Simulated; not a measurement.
# Be3C2: from a guess to a relaxed structure, part 3 of 4

Aim: relax a trial structure of Be3C2 and see where it ends.

DFT PBE, scalar-relativistic, plane waves, PAW. The steps go on from the part before.

### Step 6. Relaxation on the finer mesh

The end of the coarse run is made exact in the group found at a tolerance of 0.06 Å and reduced to its primitive cell.

File input.yaml:

```yaml
crystal:
  lattice:
    - [4.6492758741, 0.0, 0.0]
    - [-2.3246379371, 4.0263910162, 0.0]
    - [0.0, 0.0, 4.0479892708]
  atoms:
    - { symbol: Be, position: [0.8285734662, 0.6571469325, 0.25] }
    - { symbol: Be, position: [0.3428530675, 0.1714265338, 0.25] }
    - { symbol: Be, position: [0.8285734662, 0.1714265338, 0.25] }
    - { symbol: Be, position: [0.1714265338, 0.3428530675, 0.75] }
    - { symbol: Be, position: [0.6571469325, 0.8285734662, 0.75] }
    - { symbol: Be, position: [0.1714265338, 0.8285734662, 0.75] }
    - { symbol: C, position: [0.3333333333, 0.6666666667, 0.427341433] }
    - { symbol: C, position: [0.6666666667, 0.3333333333, 0.927341433] }
    - { symbol: C, position: [0.6666666667, 0.3333333333, 0.572658567] }
    - { symbol: C, position: [0.3333333333, 0.6666666667, 0.072658567] }
basis:
  ecutwfc: 420
kpoints:
  mp_grid: { grid: [12, 12, 10] }
hamiltonian:
  xc: pbe
scf:
  occupations: { method: gaussian, width: 0.1 }
output:
  forces: true
  stress: true
  eigenvalues: true
  write_density: true
  write_potential: true
  elf: true
  volumetric_format: npy
relax:
  adjacent_minimum: "off"
  f_tol: 0.01
  max_steps: 80
  cell: { stress_tol: 0.05 }
```

Run with:

```bash
dft run input.yaml --threads 1 --pin off --max-ram 2560MiB --backend cpu --events-out ev --progress --plain --runs-dir out
```

The program printed:

```text
Warning: RAYON_NUM_THREADS=1 ignored (pool sized by the plan → 1); use --threads N
Engine: dft, x86_64-unknown-linux-gnu
Pseudopotentials: kind: paw
Pseudopotential: Be, paw, valence charge 2, recommended cutoff 420 eV (normal), Be.paw
Pseudopotential: C, paw, valence charge 4, recommended cutoff 420 eV (normal), C.paw
Functional definition: PBE
  parameter kappa = 0.804
  parameter beta = 0.06672455060314922
  exchange = pbe_x(kappa = kappa, mu = beta*pi^2/3)
  correlation = pbe_c(beta = beta)
Crystal: 10 atoms, lattice volume = 75.778 Å³
Basis set: ecut = 420 eV, 1483 PW (Γ), exchange–correlation on 64×64×60 points (8 copies of the dense FFT grid, shifted against one another)
Bands: 24, of which v1, the nominal top of the filled ones, is band 14 counted from 1 (13 counted from 0)
Symmetry: 24 space group operations
Space group: P63/mmc (ITA 194), of the structure as read, at distance tolerance 4.2e-5 Å
k-points: 114 of 1440
Non-local potential: Be, projectors of the file, l = 0: 2, l = 1: 2, l = 2: 1
Non-local potential: C, projectors of the file, l = 0: 2, l = 1: 2, l = 2: 1
PAW form: soft (Blöchl's): semilocal exchange-correlation on the pseudo side does not see the compensation charge
PAW one-centre angular grid: Be, 110 points (default); XC on 64 Gauss nodes
PAW one-centre angular grid: C, 110 points (default); XC on 64 Gauss nodes
Initial density: superposition of atomic densities (neutral atoms: chi_scale 0, normalization atom), corrected by the library's trained network
Initial wavefunctions: pseudopotential atomic-orbital guess
Functional: x = pbe(κ = 0.804, μ = 0.2195149727645171), c = pbe(β = 0.06672455060314922)
SCF iter   1: F=—  HF=-1552.800607 eV  |F-HF|=—  |Δ(HF+E_count)|=         —  Δρ=8.53e-3  dr2=9.25e-2  ethr=1.77e-3  ⟨swp⟩=6.2  Hψ=14778  notcnv=0  defer=112
preconditioner: auto → Kerker (q_TF=auto, 2.311 Å⁻¹)  [metal: Δε(μ)=0.010 eV  Ē_g=11.177 eV  σ=0.100 eV  W_gap=0.06  n_scr=20 (ndim 8)  ℏωp=22.6 eV  f_vac=0.000  D(μ)=1.90/eV (n_scr^D=8)]
SCF iter   2: F=—  HF=-1552.785119 eV  |F-HF|=—  |Δ(HF+E_count)|=   1.55e-2  Δρ=4.48e-3  dr2=2.86e-2  ethr=3.31e-4  ⟨swp⟩=1.0  Hψ=3648  notcnv=0  defer=147
SCF iter   3: F=—  HF=-1552.777093 eV  |F-HF|=—  |Δ(HF+E_count)|=   8.03e-3  Δρ=6.47e-4  dr2=6.14e-4  ethr=1.02e-4  ⟨swp⟩=2.8  Hψ=3631  notcnv=0  defer=147
SCF iter   4: F=—  HF=-1552.776902 eV  |F-HF|=—  |Δ(HF+E_count)|=   1.91e-4  Δρ=1.38e-4  dr2=1.43e-5  ethr=2.19e-6  ⟨swp⟩=2.5  Hψ=3342  notcnv=0  defer=147
SCF iter   5: F=—  HF=-1552.777015 eV  |F-HF|=—  |Δ(HF+E_count)|=   1.13e-4  Δρ=2.78e-5  dr2=5.03e-7  ethr=5.10e-8  ⟨swp⟩=2.7  Hψ=4001  notcnv=0  defer=147
SCF iter   6: F=-1552.777015 eV  HF=-1552.777015 eV  |F-HF|=1.44e-10  |Δ(HF+E_count)|=   5.55e-8  Δρ=2.66e-6  dr2=3.94e-9  ethr=3.57e-10  ⟨swp⟩=13.0  Hψ=19465  notcnv=0
SCF 1 converged in 6 iterations: F = -1552.777015 eV  dr2 = 3.94e-9
relax step   1: F+E_penalty+E_count = -1552.77701461 eV  Δ(F+E_penalty+E_count) = +0.000e0 eV  max|allowed force component| = 2.897e-2 eV/Å  Δτ_max = 0.0000 Å  P = -0.026 GPa  Ω = 75.778 Å³  (6 SCF iters, dr2 threshold 1.00e-7 eV, accepted)
Crystal: 10 atoms, lattice volume = 75.861 Å³
Initial density: handed on by an earlier stage of this run
Initial wavefunctions: those handed on with the density
iter 1 solved again at ethr=2.67e-7 eV; its pass at ethr=3.10e-3 eV (dr2=7.48e-5 eV) is discarded
SCF iter   1: F=—  HF=-1552.777195 eV  |F-HF|=—  |Δ(HF+E_count)|=         —  Δρ=3.18e-4  dr2=8.22e-5  ethr=2.67e-7  ⟨swp⟩=2.1  Hψ=12794  notcnv=0
preconditioner: auto → Kerker (q_TF=auto, 2.311 Å⁻¹)  [metal: Δε(μ)=0.036 eV  Ē_g=11.127 eV  σ=0.100 eV  W_gap=0.19  n_scr=20 (ndim 8)  ℏωp=22.6 eV  f_vac=0.000  D(μ)=2.04/eV (n_scr^D=20)]
SCF iter   2: F=—  HF=-1552.777299 eV  |F-HF|=—  |Δ(HF+E_count)|=   1.04e-4  Δρ=1.84e-4  dr2=2.87e-5  ethr=2.67e-7  ⟨swp⟩=1.0  Hψ=2736  notcnv=0
iter 3 did not close the SCF: its close was put off for the readings that it lacked (scf_convergence_deferred on its scf_iter line)
SCF iter   3: F=-1552.777290 eV  HF=-1552.777290 eV  |F-HF|=1.80e-7  |Δ(HF+E_count)|=   8.22e-6  Δρ=1.48e-5  dr2=2.78e-7  ethr=1.02e-7  ⟨swp⟩=2.0  Hψ=4179  notcnv=0
iter 4 did not close the SCF: its close was put off for the readings that it lacked (scf_convergence_deferred on its scf_iter line)
SCF iter   4: F=-1552.777290 eV  HF=-1552.777290 eV  |F-HF|=2.03e-9  |Δ(HF+E_count)|=   9.82e-8  Δρ=3.12e-6  dr2=5.18e-9  ethr=9.93e-10  ⟨swp⟩=2.7  Hψ=4208  notcnv=0
iter 5 did not close the SCF: its close was put off for the readings that it lacked (scf_convergence_deferred on its scf_iter line)
SCF iter   5: F=-1552.777290 eV  HF=-1552.777290 eV  |F-HF|=1.27e-11  |Δ(HF+E_count)|=   1.06e-9  Δρ=3.95e-7  dr2=9.53e-11  ethr=1.85e-11  ⟨swp⟩=2.3  Hψ=4405  notcnv=0
SCF iter   6: F=-1552.777290 eV  HF=-1552.777290 eV  |F-HF|=4.55e-13  |Δ(HF+E_count)|=  4.09e-12  Δρ=4.99e-8  dr2=1.63e-12  ethr=1.00e-12  ⟨swp⟩=4.5  Hψ=10970  notcnv=0
SCF 2 converged in 6 iterations: F = -1552.777290 eV  dr2 = 1.63e-12
relax step   2: F+E_penalty+E_count = -1552.77729038 eV  Δ(F+E_penalty+E_count) = -2.758e-4 eV  max|allowed force component| = 2.047e-2 eV/Å  Δτ_max = 0.0004 Å  P = +0.038 GPa  Ω = 75.861 Å³  energy of the carried Pulay correction = -1.418e-4 eV  (6 SCF iters, dr2 threshold 1.00e-6 eV, accepted)
Crystal: 10 atoms, lattice volume = 75.906 Å³
iter 1 solved again at ethr=5.99e-8 eV; its pass at ethr=3.10e-3 eV (dr2=1.68e-5 eV) is discarded
SCF iter   1: F=—  HF=-1552.777151 eV  |F-HF|=—  |Δ(HF+E_count)|=         —  Δρ=9.72e-5  dr2=1.71e-5  ethr=5.99e-8  ⟨swp⟩=2.2  Hψ=12299  notcnv=0
preconditioner: auto → Kerker (q_TF=auto, 2.310 Å⁻¹)  [metal: Δε(μ)=0.034 eV  Ē_g=11.124 eV  σ=0.100 eV  W_gap=0.19  n_scr=20 (ndim 8)  ℏωp=22.6 eV  f_vac=0.000  D(μ)=2.04/eV (n_scr^D=20)]
SCF iter   2: F=—  HF=-1552.777267 eV  |F-HF|=—  |Δ(HF+E_count)|=   1.16e-4  Δρ=5.22e-5  dr2=5.53e-6  ethr=5.99e-8  ⟨swp⟩=1.0  Hψ=2736  notcnv=0
SCF iter   3: F=—  HF=-1552.777266 eV  |F-HF|=—  |Δ(HF+E_count)|=   1.54e-6  Δρ=8.73e-6  dr2=9.73e-8  ethr=1.98e-8  ⟨swp⟩=2.4  Hψ=3712  notcnv=0
iter 4 did not close the SCF: its close was put off for the readings that it lacked (scf_convergence_deferred on its scf_iter line)
SCF iter   4: F=-1552.777265 eV  HF=-1552.777265 eV  |F-HF|=1.71e-10  |Δ(HF+E_count)|=   3.77e-8  Δρ=1.20e-6  dr2=8.68e-10  ethr=3.48e-10  ⟨swp⟩=2.7  Hψ=4255  notcnv=0
iter 5 did not close the SCF: its close was put off for the readings that it lacked (scf_convergence_deferred on its scf_iter line)
SCF iter   5: F=-1552.777265 eV  HF=-1552.777265 eV  |F-HF|=2.27e-12  |Δ(HF+E_count)|=  1.00e-11  Δρ=2.06e-7  dr2=2.52e-11  ethr=3.10e-12  ⟨swp⟩=2.4  Hψ=4369  notcnv=0
SCF iter   6: F=-1552.777265 eV  HF=-1552.777265 eV  |F-HF|=4.55e-13  |Δ(HF+E_count)|=  4.55e-13  Δρ=2.77e-8  dr2=4.47e-13  ethr=1.00e-12  ⟨swp⟩=4.0  Hψ=10263  notcnv=0
SCF 3 converged in 6 iterations: F = -1552.777265 eV  dr2 = 4.47e-13
relax step   3: F+E_penalty+E_count = -1552.77726548 eV  Δ(F+E_penalty+E_count) = +2.490e-5 eV  max|allowed force component| = 6.394e-3 eV/Å  Δτ_max = 0.0006 Å  P = -0.003 GPa  Ω = 75.906 Å³  energy of the carried Pulay correction = -2.172e-4 eV  (6 SCF iters, accepted)
Initial wavefunctions: pseudopotential atomic-orbital guess (no wavefunctions were taken with the density)
iter 1 solved again at ethr=1.13e-6 eV; its pass at ethr=3.10e-3 eV (dr2=3.16e-4 eV) is discarded
SCF iter   1: F=—  HF=-1552.777382 eV  |F-HF|=—  |Δ(HF+E_count)|=         —  Δρ=9.52e-6  dr2=1.06e-8  ethr=1.13e-6  ⟨swp⟩=3.0  Hψ=21110  notcnv=0
eigensolver tolerance schedule: the retry pair's looser diagonalisation over-reported the residual by 29810.47 of it (diagonalisation noise at an unbounded share of the residual, at the tolerance the schedule requests for it); recorded, not acted on — ethr = c·dr2/N_el stays at c = 1.0e-1
preconditioner: auto → Kerker (q_TF=auto, 2.310 Å⁻¹)  [metal: Δε(μ)=0.035 eV  Ē_g=11.123 eV  σ=0.100 eV  W_gap=0.19  n_scr=20 (ndim 8)  ℏωp=22.6 eV  f_vac=0.000  D(μ)=2.04/eV (n_scr^D=20)]
SCF iter   2: F=—  HF=-1552.777500 eV  |F-HF|=—  |Δ(HF+E_count)|=   1.18e-4  Δρ=5.46e-6  dr2=3.20e-9  ethr=3.78e-11  ⟨swp⟩=3.3  Hψ=5717  notcnv=0
iter 3 did not close the SCF: its close was put off for the readings that it lacked (scf_convergence_deferred on its scf_iter line)
SCF iter   3: F=-1552.777500 eV  HF=-1552.777500 eV  |F-HF|=1.36e-10  |Δ(HF+E_count)|=   1.12e-8  Δρ=6.53e-7  dr2=7.07e-11  ethr=1.14e-11  ⟨swp⟩=2.0  Hψ=4345  notcnv=0
iter 4 did not close the SCF: its close was put off for the readings that it lacked (scf_convergence_deferred on its scf_iter line)
SCF iter   4: F=-1552.777500 eV  HF=-1552.777500 eV  |F-HF|=9.09e-12  |Δ(HF+E_count)|=  1.41e-10  Δρ=2.37e-7  dr2=1.29e-11  ethr=1.00e-12  ⟨swp⟩=1.0  Hψ=2736  notcnv=0
iter 5 did not close the SCF: its close was put off for the readings that it lacked (scf_convergence_deferred on its scf_iter line)
SCF iter   5: F=-1552.777500 eV  HF=-1552.777500 eV  |F-HF|=2.27e-13  |Δ(HF+E_count)|=  1.05e-11  Δρ=6.59e-8  dr2=1.26e-12  ethr=1.00e-12  ⟨swp⟩=1.0  Hψ=2736  notcnv=0
iter 6 did not close the SCF: its close was put off for the readings that it lacked (scf_convergence_deferred on its scf_iter line)
SCF iter   6: F=-1552.777500 eV  HF=-1552.777500 eV  |F-HF|=6.82e-13  |Δ(HF+E_count)|=  2.27e-13  Δρ=1.66e-8  dr2=9.22e-14  ethr=1.00e-12  ⟨swp⟩=1.0  Hψ=2736  notcnv=0
SCF iter   7: F=-1552.777500 eV  HF=-1552.777500 eV  |F-HF|=0.00e0  |Δ(HF+E_count)|=  6.82e-13  Δρ=3.18e-9  dr2=4.11e-15  ethr=1.00e-12  ⟨swp⟩=3.2  Hψ=8655  notcnv=0
SCF 4 converged in 7 iterations: F = -1552.777500 eV  dr2 = 4.11e-15
relax step   4: F+E_penalty+E_count = -1552.77750000 eV  Δ(F+E_penalty+E_count) = -2.345e-4 eV  max|allowed force component| = 6.542e-3 eV/Å  Δτ_max = 0.0000 Å  P = +0.001 GPa  Ω = 75.906 Å³  stress off target by 2.34e-2 GPa  SCF on the basis re-selected at this cell (its energy is not comparable with the rows above)  (7 SCF iters)
basis re-selected at this cell: Δ(F+E_penalty+E_count) = -2.345e-4 eV, ΔP = +0.004 GPa vs the last step (what re-selecting the basis moved, of the pressure what is left beyond the Pulay correction that the steps carried, after the strain that the cell walked since its last selection, with what the two solves' SCF thresholds leave and, on support functions, any second-order correction that the steps lacked; it is no measure of the basis error at this ecutwfc). This SCF's stress stands 2.34e-2 GPa from its target on what of the cell is left free (relax.cell.stress_tol is 5.00e-2 GPa) and its largest allowed force component is 6.54e-3 eV/Å (relax.f_tol is 1.00e-2 eV/Å): within both
SCF converged after 7 iterations
Free energy (F): -1552.777500 eV
Harris-Foulkes:  -1552.777500 eV  (|F-HF|=0.00e0)
Internal energy: -1552.767289 eV  (E = F + TS)
E sigma→0 (E₀):  -1552.772395 eV
Entropy (-TS):   -0.010211 eV (-1.021 meV/atom)
Fermi energy:    9.118919 eV
--- Per-component energies (eV) ---
  E_band       = 64.525915
  E_kinetic    = 474.576941
  E_local      = -455.119027  (includes V_loc(G=0)·N_el)
  E_nonlocal   = 136.277909
  E_hartree    = 151.316702
  E_xc         = -309.282539
  E_vxc        = -361.174733  (∫ρ·V_xc dr)
  E_paw        = -752.169498  (= ΣΔE_a)
  E_vpaw       = -32.668599  (= ΣTr[D̂ρ^β])
  E_aug_tail   = 0.000021  (compensation charges beyond the density's cutoff)
  E_ewald      = -798.367798
  E_smearing   = -0.010211  (= −TS)
  E_closure    = -0.000000  (closes the sum)
  Σ components = -1552.777500   (vs F -1552.777500, Δ=0.00e0)
--- Forces (eV/Å), atoms counted from 1 ---
  atom   1  Be     0.00000000    -0.00576427     0.00000000
  atom   2  Be     0.00499200     0.00288213     0.00000000
  atom   3  Be    -0.00499200     0.00288213     0.00000000
  atom   4  Be    -0.00000000     0.00576427     0.00000000
  atom   5  Be    -0.00499200    -0.00288213     0.00000000
  atom   6  Be     0.00499200    -0.00288213     0.00000000
  atom   7  C      0.00000000    -0.00000000    -0.00654152
  atom   8  C     -0.00000000    -0.00000000    -0.00654152
  atom   9  C      0.00000000     0.00000000     0.00654152
  atom  10  C      0.00000000     0.00000000     0.00654152
  max |Σ_I F_I| component: 1.30e-17 eV/Å
--- Stress (GPa, compression-positive) ---
        0.012551       0.000000       0.000000
       -0.000000       0.012551      -0.000000
        0.000000      -0.000000      -0.023411
  P = ⅓ Tr σ = 0.0006 GPa (0.006 kbar)
--- Band table (eV; the first three rows and the last of 114) ---
  k-point 0: bands = ["-7.5624", "-4.8814", "-0.4792", "0.8575", "1.2615", "1.2615", "1.5605", "3.2048", "3.3901", "3.9440", "3.9440", "8.0134", "8.0134", "8.9350", "8.9350", "10.8120", "11.8873", "12.1300", "12.1300", "13.2852", "13.2852", "16.8076", "16.8076", "17.9848"]
  k-point 1: bands = ["-7.5036", "-4.9155", "-0.9510", "1.1311", "1.3236", "1.3236", "1.4791", "3.2185", "3.9058", "3.9058", "3.9224", "7.8321", "7.8321", "8.8045", "8.8045", "9.8922", "12.2044", "12.2044", "12.9410", "13.6574", "13.6574", "16.9269", "16.9269", "17.6174"]
  k-point 2: bands = ["-7.3289", "-5.0456", "-1.5509", "0.3640", "1.5071", "1.5071", "2.5272", "3.3980", "3.7722", "3.7722", "4.8337", "7.4647", "7.4647", "8.4683", "8.4683", "8.7501", "12.4271", "12.4271", "14.4642", "14.6042", "14.6042", "16.4286", "16.4286", "17.9682"]
  k-point 113: bands = ["-5.8430", "-5.8430", "-2.5430", "-2.5430", "1.1066", "1.1066", "4.0793", "4.0793", "4.9222", "4.9222", "6.9815", "6.9815", "8.0555", "8.0555", "9.8045", "9.8045", "13.3529", "13.3529", "13.7711", "13.7711", "15.4486", "15.4486", "15.4923", "15.4923"]
--- Relaxed structure (3 steps of the walk, 3 accepted, 1 SCFs on fresh bases) ---
  F+E_penalty+E_count = -1552.77750000 eV   max|allowed force component| = 6.542e-3 eV/Å   (the final SCF, on the basis selected at the relaxed cell)
  cell:  # Å, volume = 75.9058 Å³
    - [4.65597325685575, 2.8909212660901264e-11, 0.0]
    - [-2.327986628452911, 4.032191119763595, 0.0]
    - [0.0, 0.0, 4.043183579635872]
  atoms:
    - { symbol: Be, position: [0.8284678503573824, 0.6569357007147648, 0.24999999999999997] }
    - { symbol: Be, position: [0.343064299285235, 0.1715321496426175, 0.24999999999999997] }
    - { symbol: Be, position: [0.8284678503573824, 0.1715321496426175, 0.24999999999999997] }
    - { symbol: Be, position: [0.17153214964261748, 0.3430642992852349, 0.7500000000000001] }
    - { symbol: Be, position: [0.6569357007147648, 0.8284678503573824, 0.7500000000000001] }
    - { symbol: Be, position: [0.17153214964261745, 0.8284678503573822, 0.7500000000000001] }
    - { symbol: C, position: [0.3333333333333332, 0.6666666666666666, 0.4273733668817974] }
    - { symbol: C, position: [0.6666666666666667, 0.33333333333333326, 0.9273733668817974] }
    - { symbol: C, position: [0.6666666666666667, 0.33333333333333326, 0.5726266331182026] }
    - { symbol: C, position: [0.3333333333333332, 0.6666666666666666, 0.07262663311820265] }
```

Run time: 24 s. Hardware: 1 thread of INTEL XEON PLATINUM 8581C at 2.30GHz (Emerald Rapids), shared host; peak memory 0.5 GiB.

The steps of the relaxation:

| step | E - E(step 1) (eV/cell) | largest force component (eV/Å) | pressure (GPa) | volume (Å³) |
| --- | --- | --- | --- | --- |
| 1 | 0.0000 | 0.0290 | -0.03 | 75.78 |
| 2 | -0.0003 | 0.0205 | 0.04 | 75.86 |
| 3 | -0.0003 | 0.0064 | 0.00 | 75.91 |
| 4 | -0.0005 | 0.0065 | 0.00 | 75.91 |

Step 1 is the start. Step 4 repeats the geometry before it on a plane-wave basis chosen anew for that cell, so its energy need not be comparable with the rows above.

|  | before | after | change |
| --- | --- | --- | --- |
| a (Å) | 4.649 | 4.656 | +0.1 % |
| b (Å) | 4.649 | 4.656 | +0.1 % |
| c (Å) | 4.048 | 4.043 | -0.1 % |
| volume (Å³/atom) | 7.58 | 7.59 | +0.2 % |
| shortest distance (Å) | 1.436 | 1.434 | -0.1 % |
| space group (0.01 Å) | P6_3/mmc | P6_3/mmc | same |

Forces and stress were held to the start's 24 operations: a distortion of lower symmetry was not tested.

Density in a lattice plane of the grid's cell (edges 4.66 and 4.04 Å, at 0.333 of the third edge), which holds Be and C.

Ten even steps from ' ' (0.07 e/Å³) to '@' (2.00 e/Å³):
```
        ..          ....--++##%%%%%%##++--....  
                      ..::==##%%%%%%##==::..    
                      ..::==**%%@@%%**==::..    
                      ..::--**%%@@%%**--::..    
                      ..::--**%%@@%%**--::..    
                      ..::==**%%@@%%**==::..    
                      ..::==##%%%%%%##==::..    
        ..          ....--++##%%%%%%##++--....  
                    ....--++##%%@@%%##++--....  
                    ....::--++**##**++--::....  
                      ....::--======--::....    
                      ........::::::........    
                        ..................      
                        ..................      
                      ......::::::::::......    
                      ....::--======--::....    
                    ....::--++**##**++--::....  
                    ....--++##@@@@@@##++--....  
```
Columns run along the first of these edges and rows up along the second, over one cell in 24 and 18 even steps from the bottom left corner. Atoms in the plane (fractional): Be at (0.17, 0.75), C at (0.67, 0.93), C at (0.67, 0.57).

ELF in the same plane.

Values, 10 rows by 12 columns:
```
0.28 0.33 0.31 0.33 0.28 0.38 0.68 0.43 0.05 0.43 0.68 0.38
0.16 0.02 0.00 0.02 0.17 0.25 0.54 0.77 0.83 0.77 0.54 0.25
0.16 0.03 0.01 0.03 0.17 0.25 0.54 0.77 0.81 0.77 0.54 0.25
0.28 0.31 0.30 0.31 0.28 0.38 0.68 0.46 0.07 0.46 0.68 0.38
0.32 0.45 0.53 0.45 0.32 0.49 0.81 0.72 0.39 0.72 0.81 0.49
0.28 0.35 0.39 0.35 0.28 0.44 0.76 0.81 0.78 0.81 0.76 0.44
0.17 0.23 0.25 0.23 0.16 0.16 0.35 0.38 0.35 0.38 0.35 0.16
0.17 0.23 0.25 0.23 0.16 0.16 0.36 0.39 0.35 0.39 0.36 0.16
0.28 0.35 0.39 0.35 0.28 0.44 0.76 0.81 0.78 0.81 0.76 0.44
0.32 0.46 0.54 0.46 0.32 0.49 0.81 0.73 0.39 0.73 0.81 0.49
```
Columns run along the first of these edges and rows up along the second, over one cell in 12 and 10 even steps from the bottom left corner. Atoms in the plane (fractional): Be at (0.17, 0.75), C at (0.67, 0.93), C at (0.67, 0.57).

Both are smooth fields of the valence electrons: close to the nuclei they are not physical.

Outside the cores ELF peaks at 0.90 on the C–C line, 0.6 Å from C; 0.88 on the C–Be line, 0.8 Å from C; 0.80 between the atoms, 1.4 Å from Be.

[end of part 3 of 4]
